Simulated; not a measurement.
# Zr3ZnN: from a guess to a relaxed structure

Aim: relax a trial structure of Zr3ZnN and see where it ends.

Method: DFT PBE, scalar-relativistic, plane waves, PAW.

### Step 1. The system as given

Symmetry: P6/mmm, No. 191, hexagonal system. Conventional cell: a = 5.326 Å, b = 5.326 Å, c = 4.781 Å, α = 90.00°, β = 90.00°, γ = 120.00°. Around Zr (site symmetry mmm) lie 2 N at 2.66 Å and 4 Zr at 2.66 Å. Zn (site symmetry 6/mmm) is surrounded by 2 N at 2.39 Å. Around N (site symmetry 6/mmm) lie 2 Zn at 2.39 Å and 6 Zr at 2.66 Å.

Structure file:

```cif
data_structure
_symmetry_space_group_name_H-M 'P6/mmm'
_symmetry_Int_Tables_number 191
_cell_length_a 5.3263
_cell_length_b 5.3263
_cell_length_c 4.7807
_cell_angle_alpha 90.000
_cell_angle_beta 90.000
_cell_angle_gamma 120.000
_cell_volume 117.46
loop_
_atom_site_label
_atom_site_type_symbol
_atom_site_symmetry_multiplicity
_atom_site_Wyckoff_symbol
_atom_site_fract_x
_atom_site_fract_y
_atom_site_fract_z
_atom_site_occupancy
Zr1 Zr 3 f 0.50000 0.00000 0.00000 1
Zn1 Zn 1 b 0.00000 0.00000 0.50000 1
N1 N 1 a 0.00000 0.00000 0.00000 1
```

Recipe of the guess: random cell by space group and Wyckoff sites (P6/mmm, No. 191). Its size is a rough estimate.

### Step 2. Probe: one point on a coarse mesh

The input, input.yaml:

```yaml
crystal:
  lattice:
    - [5.32629501, 0.0, 0.0]
    - [-2.6631475, 4.61270679, 0.0]
    - [0.0, 0.0, 4.78072211]
  atoms:
    - { symbol: Zr, position: [0.5, 0.0, 0.0] }
    - { symbol: Zr, position: [0.0, 0.5, 0.0] }
    - { symbol: Zr, position: [0.5, 0.5, 0.0] }
    - { symbol: Zn, position: [0.0, 0.0, 0.5] }
    - { symbol: "N", position: [0.0, 0.0, 0.0] }
basis:
  ecutwfc: 420
kpoints:
  mp_grid: { grid: [6, 6, 4] }
hamiltonian:
  xc: pbe
scf:
  occupations: { method: gaussian, width: 0.1 }
  lower_state_search: "off"
output:
  forces: true
  stress: true
  eigenvalues: true
```

Launch:

```bash
> dft run input.yaml --threads 1 --pin off --max-ram 2560MiB --backend cpu --events-out ev --progress --plain --runs-dir out
```

The program printed, shortened:

```text
Warning: RAYON_NUM_THREADS=1 ignored (pool sized by the plan → 1); use --threads N
[...]
Pseudopotentials: kind: paw
Pseudopotential: Zr, paw, valence charge 12, recommended cutoff 420 eV (normal), Zr.paw
Pseudopotential: Zn, paw, valence charge 12, recommended cutoff 420 eV (normal), Zn.paw
Pseudopotential: N, paw, valence charge 5, recommended cutoff 420 eV (normal), N.paw
Functional definition: PBE
[...]
Crystal: 5 atoms, lattice volume = 117.456 Å³
Basis set: ecut = 420 eV, 2277 PW (Γ), exchange–correlation on 72×72×64 points (8 copies of the dense FFT grid, shifted against one another)
Bands: 32, of which v1, the nominal top of the filled ones, is band 27 counted from 1 (26 counted from 0)
Symmetry: 24 space group operations
[...]
SCF converged after 9 iterations
Free energy (F): -16250.088678 eV
[...]
E sigma→0 (E₀):  -16250.073358 eV
Entropy (-TS):   -0.030641 eV (-6.128 meV/atom)
Fermi energy:    9.336327 eV
[...]
--- Forces (eV/Å), atoms counted from 1 ---
  atom   1  Zr     0.00000000     0.00000000     0.00000000
  atom   2  Zr     0.00000000     0.00000000     0.00000000
  atom   3  Zr    -0.00000000     0.00000000     0.00000000
  atom   4  Zn     0.00000000    -0.00000000     0.00000000
  atom   5  N      0.00000000     0.00000000     0.00000000
[...]
--- Stress (GPa, compression-positive) ---
       -0.530307      -0.000000       0.000000
       -0.000000      -0.530307       0.000000
        0.000000       0.000000     -13.811796
  P = ⅓ Tr σ = -4.9575 GPa (-49.575 kbar)
--- Band table (eV; the first three rows and the last of 21) ---
[...]
```

It took 7.1 s on 1 thread of Intel Xeon at 2.70GHz, shared host; peak memory 0.42 GiB.

Read-out: pressure -5.0 GPa, largest force 0.00 eV/Å, gap on this mesh none (metal). A cheap, loose relaxation comes first.

### Step 3. Coarse relaxation

input.yaml, as its differences from that of step 2:

```diff
@@ -24 +24,6 @@
   eigenvalues: true
+relax:
+  adjacent_minimum: "off"
+  f_tol: 0.04
+  max_steps: 70
+  cell: { stress_tol: 0.4 }
```

Launch:

```bash
> dft run input.yaml --threads 1 --pin off --max-ram 2560MiB --backend cpu --events-out ev --progress --plain --runs-dir out
```

The program printed:

```text
Warning: RAYON_NUM_THREADS=1 ignored (pool sized by the plan → 1); use --threads N
Engine: dft, x86_64-unknown-linux-gnu
[... 5 set-up lines as earlier in the session ...]
  parameter kappa = 0.804
  parameter beta = 0.06672455060314922
  exchange = pbe_x(kappa = kappa, mu = beta*pi^2/3)
  correlation = pbe_c(beta = beta)
Crystal: 5 atoms, lattice volume = 117.456 Å³
Basis set: ecut = 420 eV, 2277 PW (Γ), exchange–correlation on 72×72×64 points (8 copies of the dense FFT grid, shifted against one another)
Bands: 32, of which v1, the nominal top of the filled ones, is band 27 counted from 1 (26 counted from 0)
[... 1 set-up line as earlier in the session ...]
Space group: P6/mmm (ITA 191), of the structure as read, at distance tolerance 4.9e-5 Å
k-points: 21 of 144
Non-local potential: Zr, projectors of the file, l = 0: 3, l = 1: 2, l = 2: 2, l = 3: 2
Non-local potential: Zn, projectors of the file, l = 0: 2, l = 1: 2, l = 2: 3, l = 3: 1
Non-local potential: N, projectors of the file, l = 0: 2, l = 1: 2, l = 2: 1
PAW form: soft (Blöchl's): semilocal exchange-correlation on the pseudo side does not see the compensation charge
PAW one-centre angular grid: Zr, 590 points (default); XC on 64 Gauss nodes
PAW one-centre angular grid: Zn, 590 points (default); XC on 64 Gauss nodes
PAW one-centre angular grid: N, 110 points (default); XC on 64 Gauss nodes
Initial density: superposition of atomic densities (neutral atoms: chi_scale 0, normalization atom), corrected by the library's trained network
Initial wavefunctions: pseudopotential atomic-orbital guess
Functional: x = pbe(κ = 0.804, μ = 0.2195149727645171), c = pbe(β = 0.06672455060314922)
SCF iter   1: F=—  HF=-16250.096440 eV  |F-HF|=—  |Δ(HF+E_count)|=         —  Δρ=6.92e-3  dr2=5.55e-2  ethr=1.77e-3  ⟨swp⟩=5.3  Hψ=2780  notcnv=0
preconditioner: auto → Kerker (q_TF=auto, 2.389 Å⁻¹)  [metal: Δε(μ)=0.025 eV  Ē_g=5.876 eV  σ=0.100 eV  W_gap=0.14  n_scr=26 (ndim 8)  ℏωp=18.5 eV  f_vac=0.000  D(μ)=6.18/eV (n_scr^D=70)]
SCF iter   2: F=—  HF=-16250.090349 eV  |F-HF|=—  |Δ(HF+E_count)|=   6.09e-3  Δρ=3.63e-3  dr2=1.98e-2  ethr=1.05e-4  ⟨swp⟩=2.0  Hψ=969  notcnv=0
SCF iter   3: F=—  HF=-16250.089118 eV  |F-HF|=—  |Δ(HF+E_count)|=   1.23e-3  Δρ=1.90e-3  dr2=4.37e-3  ethr=3.74e-5  ⟨swp⟩=2.0  Hψ=797  notcnv=0
SCF iter   4: F=—  HF=-16250.088672 eV  |F-HF|=—  |Δ(HF+E_count)|=   4.46e-4  Δρ=3.78e-4  dr2=2.98e-4  ethr=8.25e-6  ⟨swp⟩=2.0  Hψ=950  notcnv=0
SCF iter   5: F=—  HF=-16250.088698 eV  |F-HF|=—  |Δ(HF+E_count)|=   2.54e-5  Δρ=2.02e-4  dr2=6.28e-5  ethr=5.62e-7  ⟨swp⟩=2.0  Hψ=929  notcnv=0
SCF iter   6: F=—  HF=-16250.088681 eV  |F-HF|=—  |Δ(HF+E_count)|=   1.65e-5  Δρ=1.03e-4  dr2=1.24e-5  ethr=1.18e-7  ⟨swp⟩=2.0  Hψ=903  notcnv=0
SCF iter   7: F=—  HF=-16250.088679 eV  |F-HF|=—  |Δ(HF+E_count)|=   2.30e-6  Δρ=2.46e-5  dr2=2.06e-6  ethr=2.34e-8  ⟨swp⟩=2.1  Hψ=916  notcnv=0
SCF iter   8: F=—  HF=-16250.088678 eV  |F-HF|=—  |Δ(HF+E_count)|=   2.23e-7  Δρ=8.16e-6  dr2=1.48e-7  ethr=3.88e-9  ⟨swp⟩=2.0  Hψ=872  notcnv=0
SCF iter   9: F=-16250.088678 eV  HF=-16250.088678 eV  |F-HF|=1.95e-9  |Δ(HF+E_count)|=   1.73e-8  Δρ=2.57e-6  dr2=1.44e-8  ethr=1.89e-10  ⟨swp⟩=6.2  Hψ=2312  notcnv=0
SCF 1 converged in 9 iterations: F = -16250.088678 eV  dr2 = 1.44e-8
relax step   1: F+E_penalty+E_count = -16250.08867849 eV  Δ(F+E_penalty+E_count) = +0.000e0 eV  max|allowed force component| = 2.903e-29 eV/Å  Δτ_max = 0.0000 Å  P = -4.957 GPa  Ω = 117.456 Å³  (9 SCF iters, dr2 threshold 1.00e-7 eV, accepted)
Crystal: 5 atoms, lattice volume = 111.431 Å³
Basis set: ecut = 420 eV, 2193 PW (Γ), exchange–correlation on 72×72×64 points (8 copies of the dense FFT grid, shifted against one another)
Initial density: handed on by an earlier stage of this run
Initial wavefunctions: those handed on with the density
iter 1 solved again at ethr=4.36e-4 eV; its pass at ethr=3.10e-3 eV (dr2=2.31e-1 eV) is discarded
SCF iter   1: F=—  HF=-16250.633794 eV  |F-HF|=—  |Δ(HF+E_count)|=         —  Δρ=8.29e-3  dr2=2.30e-1  ethr=4.36e-4  ⟨swp⟩=1.0  Hψ=3953  notcnv=0
preconditioner: auto → Kerker (q_TF=auto, 2.410 Å⁻¹)  [metal: Δε(μ)=0.052 eV  Ē_g=5.801 eV  σ=0.100 eV  W_gap=0.28  n_scr=26 (ndim 8)  ℏωp=18.9 eV  f_vac=0.000  D(μ)=4.43/eV (n_scr^D=26)]
SCF iter   2: F=—  HF=-16250.605292 eV  |F-HF|=—  |Δ(HF+E_count)|=   2.85e-2  Δρ=4.92e-3  dr2=2.80e-2  ethr=4.34e-4  ⟨swp⟩=2.0  Hψ=1048  notcnv=0
SCF iter   3: F=—  HF=-16250.598062 eV  |F-HF|=—  |Δ(HF+E_count)|=   7.23e-3  Δρ=2.11e-3  dr2=1.26e-2  ethr=5.28e-5  ⟨swp⟩=2.0  Hψ=1008  notcnv=0  defer=1
SCF iter   4: F=—  HF=-16250.595794 eV  |F-HF|=—  |Δ(HF+E_count)|=   2.27e-3  Δρ=1.14e-3  dr2=1.95e-3  ethr=2.37e-5  ⟨swp⟩=2.0  Hψ=919  notcnv=0  defer=1
SCF iter   5: F=—  HF=-16250.595073 eV  |F-HF|=—  |Δ(HF+E_count)|=   7.21e-4  Δρ=3.55e-4  dr2=1.83e-4  ethr=3.67e-6  ⟨swp⟩=2.0  Hψ=941  notcnv=0  defer=1
SCF iter   6: F=—  HF=-16250.595054 eV  |F-HF|=—  |Δ(HF+E_count)|=   1.88e-5  Δρ=1.08e-4  dr2=2.63e-5  ethr=3.45e-7  ⟨swp⟩=2.0  Hψ=1018  notcnv=0  defer=1
SCF iter   7: F=—  HF=-16250.595049 eV  |F-HF|=—  |Δ(HF+E_count)|=   5.58e-6  Δρ=2.40e-5  dr2=1.25e-6  ethr=4.96e-8  ⟨swp⟩=2.0  Hψ=985  notcnv=0  defer=1
SCF iter   8: F=-16250.595049 eV  HF=-16250.595049 eV  |F-HF|=2.71e-7  |Δ(HF+E_count)|=   1.72e-8  Δρ=1.06e-5  dr2=3.97e-7  ethr=9.43e-10  ⟨swp⟩=8.4  Hψ=3208  notcnv=0
SCF 2 converged in 8 iterations: F = -16250.595049 eV  dr2 = 3.97e-7
relax step   2: F+E_penalty+E_count = -16250.59504854 eV  Δ(F+E_penalty+E_count) = -5.064e-1 eV  max|allowed force component| = 6.679e-30 eV/Å  Δτ_max = 0.0000 Å  P = -4.579 GPa  Ω = 111.431 Å³  energy of the carried Pulay correction = +3.705e-3 eV  (8 SCF iters, dr2 threshold 5.00e-7 eV, accepted)
Crystal: 5 atoms, lattice volume = 106.027 Å³
Basis set: ecut = 420 eV, 2073 PW (Γ), exchange–correlation on 72×72×64 points (8 copies of the dense FFT grid, shifted against one another)
iter 1 solved again at ethr=3.70e-4 eV; its pass at ethr=3.10e-3 eV (dr2=1.96e-1 eV) is discarded
SCF iter   1: F=—  HF=-16251.174459 eV  |F-HF|=—  |Δ(HF+E_count)|=         —  Δρ=8.48e-3  dr2=1.95e-1  ethr=3.70e-4  ⟨swp⟩=1.6  Hψ=4426  notcnv=0
preconditioner: auto → Kerker (q_TF=auto, 2.431 Å⁻¹)  [metal: Δε(μ)=0.010 eV  Ē_g=5.995 eV  σ=0.100 eV  W_gap=0.05  n_scr=26 (ndim 8)  ℏωp=19.4 eV  f_vac=0.000  D(μ)=4.64/eV (n_scr^D=44)]
SCF iter   2: F=—  HF=-16251.147078 eV  |F-HF|=—  |Δ(HF+E_count)|=   2.74e-2  Δρ=4.15e-3  dr2=2.28e-2  ethr=3.67e-4  ⟨swp⟩=2.8  Hψ=1132  notcnv=0
SCF iter   3: F=—  HF=-16251.140529 eV  |F-HF|=—  |Δ(HF+E_count)|=   6.55e-3  Δρ=2.11e-3  dr2=1.55e-2  ethr=4.29e-5  ⟨swp⟩=2.0  Hψ=1203  notcnv=0
SCF iter   4: F=—  HF=-16251.137262 eV  |F-HF|=—  |Δ(HF+E_count)|=   3.27e-3  Δρ=8.09e-4  dr2=6.90e-4  ethr=2.93e-5  ⟨swp⟩=2.0  Hψ=958  notcnv=0  defer=1
SCF iter   5: F=—  HF=-16251.137287 eV  |F-HF|=—  |Δ(HF+E_count)|=   2.53e-5  Δρ=3.57e-4  dr2=1.88e-4  ethr=1.30e-6  ⟨swp⟩=2.0  Hψ=1018  notcnv=0  defer=1
SCF iter   6: F=—  HF=-16251.137238 eV  |F-HF|=—  |Δ(HF+E_count)|=   4.93e-5  Δρ=1.68e-4  dr2=5.22e-5  ethr=3.55e-7  ⟨swp⟩=2.6  Hψ=1231  notcnv=0  defer=1
SCF iter   7: F=—  HF=-16251.137230 eV  |F-HF|=—  |Δ(HF+E_count)|=   7.67e-6  Δρ=1.02e-4  dr2=2.49e-5  ethr=9.86e-8  ⟨swp⟩=2.5  Hψ=1134  notcnv=0  defer=1
SCF iter   8: F=—  HF=-16251.137228 eV  |F-HF|=—  |Δ(HF+E_count)|=   2.32e-6  Δρ=4.56e-5  dr2=3.93e-6  ethr=4.70e-8  ⟨swp⟩=1.7  Hψ=729  notcnv=0  defer=1
SCF iter   9: F=-16251.137227 eV  HF=-16251.137227 eV  |F-HF|=3.30e-7  |Δ(HF+E_count)|=   3.79e-7  Δρ=1.10e-5  dr2=2.17e-7  ethr=9.43e-10  ⟨swp⟩=7.7  Hψ=4045  notcnv=0
SCF 3 converged in 9 iterations: F = -16251.137227 eV  dr2 = 2.17e-7
relax step   3: F+E_penalty+E_count = -16251.13722698 eV  Δ(F+E_penalty+E_count) = -5.422e-1 eV  max|allowed force component| = 3.324e-29 eV/Å  Δτ_max = 0.0000 Å  P = -4.239 GPa  Ω = 106.027 Å³  energy of the carried Pulay correction = +7.173e-3 eV  (9 SCF iters, dr2 threshold 5.00e-7 eV, accepted)
[... 14 lines left out ...]
relax step   4: F+E_penalty+E_count = -16251.66908531 eV  Δ(F+E_penalty+E_count) = -5.319e-1 eV  max|allowed force component| = 2.514e-29 eV/Å  Δτ_max = 0.0000 Å  P = -3.460 GPa  Ω = 100.901 Å³  energy of the carried Pulay correction = +1.063e-2 eV  (9 SCF iters, dr2 threshold 5.00e-7 eV, accepted)
[... 15 lines left out ...]
relax step   5: F+E_penalty+E_count = -16252.08218458 eV  Δ(F+E_penalty+E_count) = -4.131e-1 eV  max|allowed force component| = 1.168e-29 eV/Å  Δτ_max = 0.0000 Å  P = -1.647 GPa  Ω = 96.143 Å³  energy of the carried Pulay correction = +1.397e-2 eV  (9 SCF iters, dr2 threshold 5.00e-7 eV, accepted)
[... 14 lines left out ...]
relax step   6: F+E_penalty+E_count = -16252.22391142 eV  Δ(F+E_penalty+E_count) = -1.417e-1 eV  max|allowed force component| = 1.699e-29 eV/Å  Δτ_max = 0.0000 Å  P = +1.877 GPa  Ω = 92.208 Å³  energy of the carried Pulay correction = +1.679e-2 eV  (9 SCF iters, dr2 threshold 5.00e-7 eV, accepted)
[... 13 lines left out ...]
relax step   7: F+E_penalty+E_count = -16252.21547788 eV  Δ(F+E_penalty+E_count) = +8.434e-3 eV  max|allowed force component| = 2.207e-29 eV/Å  Δτ_max = 0.0000 Å  P = -2.069 GPa  Ω = 96.030 Å³  energy of the carried Pulay correction = +1.368e-2 eV  (8 SCF iters, dr2 threshold 5.00e-7 eV, rejected (line search))
[... 14 lines left out ...]
relax step   8: F+E_penalty+E_count = -16252.23280151 eV  Δ(F+E_penalty+E_count) = -8.890e-3 eV  max|allowed force component| = 1.236e-29 eV/Å  Δτ_max = 0.0000 Å  P = +0.029 GPa  Ω = 93.905 Å³  energy of the carried Pulay correction = +1.543e-2 eV  (9 SCF iters, accepted)
Basis set: ecut = 420 eV, 1771 PW (Γ), exchange–correlation on 80×80×50 points (8 copies of the dense FFT grid, shifted against one another)
Initial wavefunctions: pseudopotential atomic-orbital guess (no wavefunctions were taken with the density)
iter 1 solved again at ethr=8.67e-8 eV; its pass at ethr=3.10e-3 eV (dr2=4.59e-5 eV) is discarded
SCF iter   1: F=—  HF=-16252.229305 eV  |F-HF|=—  |Δ(HF+E_count)|=         —  Δρ=3.15e-4  dr2=1.15e-5  ethr=8.67e-8  ⟨swp⟩=3.1  Hψ=4730  notcnv=0
preconditioner: auto → Kerker (q_TF=auto, 2.480 Å⁻¹)  [metal: Δε(μ)=0.035 eV  Ē_g=6.760 eV  σ=0.100 eV  W_gap=0.19  n_scr=26 (ndim 8)  ℏωp=20.6 eV  f_vac=0.000  D(μ)=3.72/eV (n_scr^D=32)]
SCF iter   2: F=—  HF=-16252.229383 eV  |F-HF|=—  |Δ(HF+E_count)|=   7.71e-5  Δρ=2.34e-4  dr2=1.80e-5  ethr=2.16e-8  ⟨swp⟩=2.0  Hψ=921  notcnv=0
SCF iter   3: F=—  HF=-16252.229407 eV  |F-HF|=—  |Δ(HF+E_count)|=   2.41e-5  Δρ=6.30e-5  dr2=3.92e-7  ethr=2.16e-8  ⟨swp⟩=2.0  Hψ=896  notcnv=0
SCF iter   4: F=—  HF=-16252.229412 eV  |F-HF|=—  |Δ(HF+E_count)|=   5.01e-6  Δρ=1.20e-5  dr2=1.63e-7  ethr=7.39e-10  ⟨swp⟩=2.0  Hψ=964  notcnv=0
SCF iter   5: F=—  HF=-16252.229412 eV  |F-HF|=—  |Δ(HF+E_count)|=   8.22e-8  Δρ=7.38e-6  dr2=2.62e-8  ethr=3.07e-10  ⟨swp⟩=2.0  Hψ=932  notcnv=0
SCF iter   6: F=-16252.229412 eV  HF=-16252.229412 eV  |F-HF|=4.67e-9  |Δ(HF+E_count)|=   2.79e-8  Δρ=2.87e-6  dr2=2.07e-9  ethr=6.04e-12  ⟨swp⟩=3.1  Hψ=2487  notcnv=0
SCF 9 converged in 6 iterations: F = -16252.229412 eV  dr2 = 2.07e-9
relax step   9: F+E_penalty+E_count = -16252.22941174 eV  Δ(F+E_penalty+E_count) = +3.390e-3 eV  max|allowed force component| = 2.871e-29 eV/Å  Δτ_max = 0.0000 Å  P = -0.017 GPa  Ω = 93.905 Å³  stress off target by 3.39e-1 GPa  SCF on the basis re-selected at this cell (its energy is not comparable with the rows above)  (6 SCF iters)
basis re-selected at this cell: Δ(F+E_penalty+E_count) = +3.390e-3 eV, ΔP = -0.046 GPa vs the last step (what re-selecting the basis moved, of the pressure what is left beyond the Pulay correction that the steps carried, after the strain that the cell walked since its last selection, with what the two solves' SCF thresholds leave and, on support functions, any second-order correction that the steps lacked; it is no measure of the basis error at this ecutwfc). The dense FFT grid was sized anew with the basis: this SCF ran on 40×40×25 points, the steps before it on 36×36×32, so part of this shift can come from that change (see relax.cell in the input reference). This SCF's stress stands 3.39e-1 GPa from its target on what of the cell is left free (relax.cell.stress_tol is 4.00e-1 GPa) and its largest allowed force component is 2.87e-29 eV/Å (relax.f_tol is 4.00e-2 eV/Å): within both
SCF converged after 6 iterations
Free energy (F): -16252.229412 eV
Harris-Foulkes:  -16252.229412 eV  (|F-HF|=4.67e-9)
Internal energy: -16252.210807 eV  (E = F + TS)
E sigma→0 (E₀):  -16252.220109 eV
Entropy (-TS):   -0.018605 eV (-3.721 meV/atom)
Fermi energy:    12.775469 eV
--- Per-component energies (eV) ---
  E_band       = -246.996417
  E_kinetic    = 1264.093817
  E_local      = -4049.823634  (includes V_loc(G=0)·N_el)
  E_nonlocal   = 901.386673
  E_hartree    = 1494.960445
  E_xc         = -682.862337
  E_vxc        = -702.255249  (∫ρ·V_xc dr)
  E_paw        = -10813.824844  (= ΣΔE_a)
  E_vpaw       = -650.317419  (= ΣTr[D̂ρ^β])
  E_aug_tail   = -0.000192  (compensation charges beyond the density's cutoff)
  E_ewald      = -4366.140734
  E_smearing   = -0.018605  (= −TS)
  E_closure    = -0.000000  (closes the sum)
  Σ components = -16252.229412   (vs F -16252.229412, Δ=0.00e0)
--- Forces (eV/Å), atoms counted from 1 ---
  atom   1  Zr     0.00000000     0.00000000     0.00000000
  atom   2  Zr    -0.00000000    -0.00000000     0.00000000
  atom   3  Zr     0.00000000     0.00000000     0.00000000
  atom   4  Zn    -0.00000000    -0.00000000     0.00000000
  atom   5  N      0.00000000    -0.00000000     0.00000000
  max |Σ_I F_I| component: 2.47e-29 eV/Å
--- Stress (GPa, compression-positive) ---
        0.143980      -0.000000       0.000000
       -0.000000       0.143980       0.000000
        0.000000       0.000000      -0.338890
  P = ⅓ Tr σ = -0.0170 GPa (-0.170 kbar)
--- Band table (eV; the first three rows and the last of 21) ---
  k-point 0: bands = ["-36.0755", "-35.6572", "-35.6572", "-15.3671", "-14.6082", "-14.6082", "-14.0691", "-13.7101", "-13.7101", "-13.3173", "-12.8391", "-12.8391", "-3.2568", "5.1421", "5.1421", "5.2428", "5.2428", "5.3764", "7.9825", "8.5928", "8.6721", "8.6721", "10.1724", "11.0499", "11.0499", "11.9556", "13.3264", "13.3264", "13.3876", "13.5275", "13.5275", "15.7107"]
  k-point 1: bands = ["-36.0706", "-35.6531", "-35.6531", "-15.3560", "-14.5989", "-14.5989", "-14.1540", "-13.7742", "-13.7742", "-13.3129", "-12.8354", "-12.8354", "-2.8837", "4.4562", "4.9066", "4.9066", "5.2637", "5.2637", "6.9755", "9.2567", "9.2567", "9.3457", "10.7172", "11.1751", "11.1751", "11.4789", "11.9888", "11.9888", "13.5596", "14.5430", "14.5430", "16.7899"]
  k-point 2: bands = ["-36.0657", "-35.6490", "-35.6490", "-15.3449", "-14.5896", "-14.5896", "-14.2374", "-13.8375", "-13.8375", "-13.3085", "-12.8317", "-12.8317", "-2.4143", "3.2693", "4.7095", "4.7095", "5.2836", "5.2836", "6.9852", "9.5883", "9.9503", "10.2093", "10.2093", "10.6599", "10.6599", "11.2853", "11.2853", "13.3630", "13.5390", "16.4563", "16.4869", "16.7987"]
  k-point 20: bands = ["-35.8621", "-35.8621", "-35.6502", "-14.4549", "-14.4549", "-14.3527", "-14.0405", "-14.0405", "-13.8396", "-13.6739", "-13.6739", "-13.1465", "-2.1624", "3.2389", "4.5725", "4.5725", "5.2650", "5.2650", "6.6954", "9.1467", "9.1467", "11.0018", "11.0018", "12.4476", "12.4476", "12.5259", "12.6177", "12.6177", "13.5384", "15.7807", "15.7807", "16.1235"]
--- Relaxed structure (8 steps of the walk, 7 accepted, 1 SCFs on fresh bases) ---
  F+E_penalty+E_count = -16252.22941174 eV   max|allowed force component| = 2.871e-29 eV/Å   (the final SCF, on the basis selected at the relaxed cell)
  cell:  # Å, volume = 93.9051 Å³
    - [5.44793465412776, -2.9526776087686694e-9, 0.0]
    - [-2.723967324506786, 4.718049810108568, 0.0]
    - [0.0, 0.0, 3.6533796302751895]
  atoms:
    - { symbol: Zr, position: [0.5, -5.169878828456423e-26, 0.0] }
    - { symbol: Zr, position: [0.0, 0.5, 0.0] }
    - { symbol: Zr, position: [0.5, 0.5000000000000001, 0.0] }
    - { symbol: Zn, position: [3.3128100073403595e-35, 1.1264532393104799e-35, 0.5] }
    - { symbol: N, position: [5.374240216667512e-36, 1.8658240882698284e-35, 0.0] }
```

It took 90 s on 1 thread of Intel Xeon at 2.70GHz, shared host; peak memory 0.45 GiB.

Relaxation path:

```csv
step,energy from step 1 (eV/cell),largest force component (eV/Å),pressure (GPa),volume (Å³)
1,0.0000,0.0000,-4.96,117.46
2,-0.5064,0.0000,-4.58,111.43
3,-1.0485,0.0000,-4.24,106.03
4,-1.5804,0.0000,-3.46,100.90
5,-1.9935,0.0000,-1.65,96.14
6,-2.1352,0.0000,1.88,92.21
7,-2.1268,0.0000,-2.07,96.03
8,-2.1441,0.0000,0.03,93.91
9,-2.1407,0.0000,-0.02,93.91
```

Step 1 is the start. Step 9 repeats the geometry before it on a plane-wave basis chosen anew for that cell, so its energy need not be comparable with the rows above. Step 7 was tried and not accepted.

|  | before | after | change |
| --- | --- | --- | --- |
| a (Å) | 5.326 | 5.448 | +2.3 % |
| b (Å) | 5.326 | 5.448 | +2.3 % |
| c (Å) | 4.781 | 3.653 | -23.6 % |
| volume (Å³/atom) | 23.49 | 18.78 | -20.1 % |
| shortest distance (Å) | 2.390 | 1.827 | -23.6 % |
| space group (0.01 Å) | P6/mmm | P6/mmm | same |

Forces and stress were held to the start's 24 operations: a distortion of lower symmetry was not tested.

[end of part 1 of 4]
